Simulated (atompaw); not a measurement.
# Pseudopotential generation for iron: PAW (atompaw), PBE

Do these settings give a usable potential? It is generated, then checked for scattering, ghosts and hardness.

Program: atompaw 4.2.0.5. Reference atom: PBE, scalar-relativistic, spherical and spin-unpolarised. All values are calculated.

## (1) Starting point

Typed settings, in words:

```
element                 : iron (Fe, Z = 26)
type                    : PAW
frozen core             : [Ar]
valence charge          : 8
reference configuration : 3d5 4s0 4p0 (charge +3)
partial waves           : 4s (bound, empty): rc 2.05 bohr; 4s channel at -1.95 Ry: rc 2.05 bohr; 4p (bound, empty): rc 2.05 bohr; 4p channel at -1.1 Ry: rc 2.05 bohr; 3d (bound): rc 1.55 bohr; 3d channel at -2.5 Ry: rc 1.55 bohr; 4f channel at 0.2 Ry: rc 1.85 bohr
local potential         : troulliermartins scheme with l = 4 at 0.5 Ry, radius 1.65 bohr
core correction         : smooth core density matched at 1.90 bohr
augmentation charge     : sinc compensation charge, radius 1.70 bohr; PAW radius 2.05 bohr; waves and projectors: custom polynom vanderbiltortho
```

The outer shells as boxes (Hund's rule for the drawing; the calculation is spin-unpolarised):

```
[Ar] core
3d [↑ ][↑ ][↑ ][↑ ][↑ ]
4s [  ]
4p [  ][  ][  ]
```

## (2) The generation run

File Fe.input:

```
Fe 26
GGA-PBE scalarrelativistic loggrid 1500 logderivrange -5 5 251
4 4 3 0 0 0
4 0 0
4 1 0
3 2 5
0 0 0
c
c
c
v
c
c
v
v
3
2.05 1.70 1.65 1.90
y
-1.95
n
y
-1.1
n
y
-2.5
n
y
0.2
n
custom polynom vanderbiltortho sinc
4 0.5 troulliermartins
2.05
2.05
2.05
2.05
1.55
1.55
1.85
PWSCFOUT
UPFDX 0.0125d0 UPFXMIN -7.d0 UPFZMESH 26.d0
END
```

Run with:

```sh
$ atompaw < Fe.input > Fe.log
```

What the program wrote to the file Fe (summary file):

```text
 Completed calculations for Fe (AE)

 Exchange-correlation type: GGA, Perdew-Burke-Ernzerhof

 Radial integration grid is logarithmic 
 r0 =   3.1899155E-04 h =   8.2937802E-03   n =      1500 rmax =   8.0000000E+01

 Scalar relativistic calculation

 AEatom converged in  23 iterations
   nz     =  26.00
   delta  =       1.059729456946E-17

 All Electron Orbital energies:         
  n  l      occupancy      energy
  1  0      2.0000000E+00 -5.1720794E+02
  2  0      2.0000000E+00 -6.3056740E+01
  3  0      2.0000000E+00 -9.6407372E+00
  4  0      0.0000000E+00 -2.3003847E+00
  2  1      6.0000000E+00 -5.4142160E+01
  3  1      6.0000000E+00 -7.1265130E+00
  4  1      0.0000000E+00 -1.7736474E+00
  3  2      5.0000000E+00 -3.1762578E+00

 Total energy
   Total                    :    -2540.55172601449431

 ---
 Completed calculations for Fe (SC)

 Exchange-correlation type: GGA, Perdew-Burke-Ernzerhof

 Radial integration grid is logarithmic 
 r0 =   3.1899155E-04 h =   8.2937802E-03   n =      1500 rmax =   8.0000000E+01

 Scalar relativistic calculation

 SCatom converged in   1 iterations
   nz     =  26.00
   delta  =       1.019904215887E-18

 Valence Electron Orbital energies:         
  n  l      occupancy      energy
   4  0      0.0000000E+00 -2.3003847E+00
   4  1      0.0000000E+00 -1.7736474E+00
   3  2      5.0000000E+00 -3.1762578E+00

 Total energy
   Total                    :    -2540.55172601395816
   Valence                  :     -136.48297104249002

 PAW parameters: 
       lmax =            3
         rc =    2.0633253916836054     
        irc =         1059
   rc_shape =    1.7049393042408409     
    rc_vloc =    1.6630336874433231     
    rc_core =    1.9148952956678089     
   Vloc: Norm-conserving Troullier-Martins with l= 4;e=   5.0000E-01
   Projector type: polynomial pseudization + Vanderbilt ortho.
   Sinc^2 compensation charge shape zeroed at   1.7049E+00

 Number of basis functions     7
 No.   n  nodes  l      Energy         Cp coeff         Occ
  1    4    3    0   -0.2300385E+01  0.1028319E+04  0.0000000E+00
  2  999    4    0   -0.1950000E+01  0.4370489E+03  0.0000000E+00
  3    4    2    1   -0.1773647E+01  0.7704889E+03  0.0000000E+00
  4  999    3    1   -0.1100000E+01  0.2229943E+03  0.0000000E+00
  5    3    0    2   -0.3176258E+01 -0.3085584E+03  0.5000000E+01
  6  999    1    2   -0.2500000E+01 -0.6792257E+02  0.0000000E+00
  7  999    0    3    0.2000000E+00 -0.4974695E+02  0.0000000E+00

 Eigenvalues of overlap operator (in the basis of projectors):
    1        9.60531043E-01
    2        9.62055964E-01
    3        1.83104331E+00
    4        9.86657587E+02
    5        1.28401238E+03
    6        9.17200522E+03
    7        1.48665389E+04

 Orbital leakage outside PAW augmentation regions
   orb  is_core?  %out_of_sphere
   1 0    T           0.00
   2 0    T           0.00
   3 0    T           0.15
   4 0    F          57.98
   2 1    T           0.00
   3 1    T           0.44
   4 1    F          72.08
   3 2    F           3.85

 Summary of PAW energies
   Total valence energy     :   -136.48297660876790
   Smooth energy            :     28.00034057308342
   One center               :   -164.48331718185131
   Smooth kinetic           :     18.28308126279251
   Vloc energy              :     -3.00574993803815
   Smooth exch-corr         :     -3.29081775115975
   One-center xc            :   -105.83633080096760
```

Wall time 2 s (1 thread, shared host).

All-electron and pseudo partial waves u(r) = r·R(r), from the program's wave files:

```
r (bohr)    4p AE   4p PS    4s AE    4s PS
   0.079   0.1522  0.0003   0.0127  -0.0026
   0.158   0.2003  0.0013   0.2261  -0.0039
   0.237   0.0996  0.0032   0.1803  -0.0027
   0.315  -0.0508  0.0063   0.0065   0.0020
   0.394  -0.1897  0.0112  -0.1775   0.0113
   0.473  -0.2869  0.0184  -0.3108   0.0259
   0.552  -0.3365  0.0285  -0.3770   0.0465
   0.631  -0.3428  0.0421  -0.3807   0.0733
   0.710  -0.3146  0.0597  -0.3354   0.1063
   0.788  -0.2619  0.0815  -0.2572   0.1448
   0.867  -0.1918  0.1081  -0.1570   0.1893
   0.946  -0.1114  0.1396  -0.0463   0.2385
   1.025  -0.0261  0.1756   0.0671   0.2915
   1.104   0.0602  0.2159   0.1776   0.3470
   1.183   0.1448  0.2599   0.2815   0.4038
   1.262   0.2255  0.3066   0.3763   0.4605
   1.340   0.3001  0.3545   0.4597   0.5148
   1.419   0.3696  0.4036   0.5332   0.5668
   1.498   0.4323  0.4520   0.5955   0.6144
   1.577   0.4882  0.4985   0.6469   0.6565
   1.656   0.5372  0.5419   0.6880   0.6923
   1.735   0.5793  0.5810   0.7195   0.7210
   1.813   0.6143  0.6148   0.7418   0.7423
   1.892   0.6435  0.6436   0.7565   0.7565
   1.971   0.6666  0.6666   0.7639   0.7639
   2.050   0.6841  0.6841   0.7649   0.7649
```

## (3) Scattering by logarithmic derivatives

Taken from the files of the generation run. The phase is arctan(r·u′/u) with u = r·R, unwrapped, with energies in Ry. A pole is an energy at which the radial function vanishes at the test radius. The pseudo phase is shifted by a multiple of π to meet the all-electron one at the reference energy. Levels narrower than the energy grid can be missing from the poles. n/a: a narrow level or a reset projector energy made the automatic matching unsafe. The last column is the largest difference on the grid between −1 and +1 Ry.

| channel | radius (bohr) | reference (Ry) | poles AE | poles PS | window around the reference with phases within 0.05 rad (Ry) | largest difference near zero (rad) |
| --- | --- | --- | --- | --- | --- | --- |
| s | 2.06 | -2.30 | 1.57 | 1.55 | the whole range | 0.001 |
| p | 2.06 | -1.77 | 2.84 | 2.89 | the whole range | 0.001 |
| d | 2.06 | -3.18 | -2.92, 4.69 | -2.92 | the whole range | 0.040 |
| f | 2.06 | 0.20 | 4.57 | none | n/a | n/a |

Phases (rad) along the scan:

```
E (Ry)    d AE    d PS    s AE    s PS
 -5.00   1.272   1.272   1.210   1.210
 -4.52   1.228   1.228   1.158   1.157
 -4.04   1.139   1.140   1.081   1.081
 -3.56   0.780   0.780   0.958   0.958
 -3.08  -1.393  -1.393   0.739   0.739
 -2.60  -1.716  -1.716   0.311   0.311
 -2.12  -1.822  -1.822  -0.360  -0.360
 -1.64  -1.905  -1.905  -0.888  -0.888
 -1.16  -1.999  -1.999  -1.163  -1.163
 -0.68  -2.136  -2.134  -1.313  -1.313
 -0.20  -2.371  -2.365  -1.404  -1.405
  0.28  -2.830  -2.808  -1.467  -1.467
  0.76  -3.526  -3.486  -1.513  -1.513
  1.24  -4.039  -4.006  -1.549  -1.550
  1.72  -4.301  -4.276  -1.580  -1.581
  2.20  -4.444  -4.423  -1.607  -1.609
  2.68  -4.533  -4.514  -1.633  -1.635
  3.16  -4.594  -4.575  -1.658  -1.661
  3.64  -4.640  -4.621  -1.683  -1.689
  4.12  -4.676  -4.656  -1.711  -1.719
  4.60  -4.707  -4.685  -1.742  -1.756
```

## (4) Cutoff and ghost test in a Bessel basis

A separate test, outside the generator: the pseudo-atom's Hamiltonian at the reference potential is diagonalised in spherical Bessel functions j_l(qr) that vanish at 20 bohr, with q² up to the cutoff.

All-electron valence levels (Ry): 4s -2.3004, 4p -1.7736, 3d -3.1763. The lowest levels of each channel (Ry) by cutoff; the last column sums, over occupied levels, occupation times the distance from the level at 400 Ry. A positive value at high cutoff is not a bound level.

```csv
cutoff (Ry),s #1,s #2,p #1,p #2,d #1,f #1,Σ f·Δε (mRy)
8,-3.7390,-2.2201,-1.7868,-0.8105,-1.4500,-0.6269,8631.5
12,-8.8095,-2.2992,-1.7939,-0.9371,-1.7806,-0.6293,6978.4
18,-11.0409,-2.3000,-4.8112,-1.7734,-2.6105,-0.6303,2828.6
25,-11.3711,-2.3003,-5.9288,-1.7735,-3.0287,-0.6307,737.6
35,-11.4254,-2.3004,-6.1586,-1.7736,-3.1681,-0.6308,40.7
40,-11.4256,-2.3004,-6.1696,-1.7736,-3.1737,-0.6308,13.0
50,-11.4282,-2.3004,-6.1733,-1.7736,-3.1741,-0.6308,10.6
55,-11.4295,-2.3004,-6.1734,-1.7736,-3.1747,-0.6308,8.0
60,-11.4305,-2.3004,-6.1736,-1.7736,-3.1753,-0.6308,5.0
80,-11.4318,-2.3004,-6.1746,-1.7736,-3.1761,-0.6308,0.8
100,-11.4319,-2.3004,-6.1748,-1.7736,-3.1762,-0.6308,0.5
400,-11.4319,-2.3004,-6.1748,-1.7736,-3.1763,-0.6308,0.0
```

The sum stays within 10 mRy from 55 Ry and within 1 mRy from 80 Ry. The sum leaves out empty levels, which can need more. Ghost test: ghost states, bound below the all-electron valence or empty levels of the same l: s at -155.5 eV, p at -84.0 eV.

## (5) Summary of results

| quantity | value |
| --- | --- |
| cutoffs for 10 and 1 mRy, occupied levels | 55 Ry and 80 Ry |
| bound ghosts | s at -155.54 eV, p at -84.01 eV |
| largest phase difference near zero energy, channels read | 0.040 rad |
| lowest eigenvalue of the overlap (Bessel basis) | 0.234 (s) |
| share of valence orbitals outside the PAW sphere | 4s 58 %, 4p 72 %, 3d 4 % |
| UPF file | written |

It has a bound ghost (s, p), a state that the atom doesn't have, and that rules the file out. It counts as of middling hardness, with 55 Ry needed at the looser tolerance. Near zero energy the largest phase difference among the channels read is 0.04 rad, in the d channel.
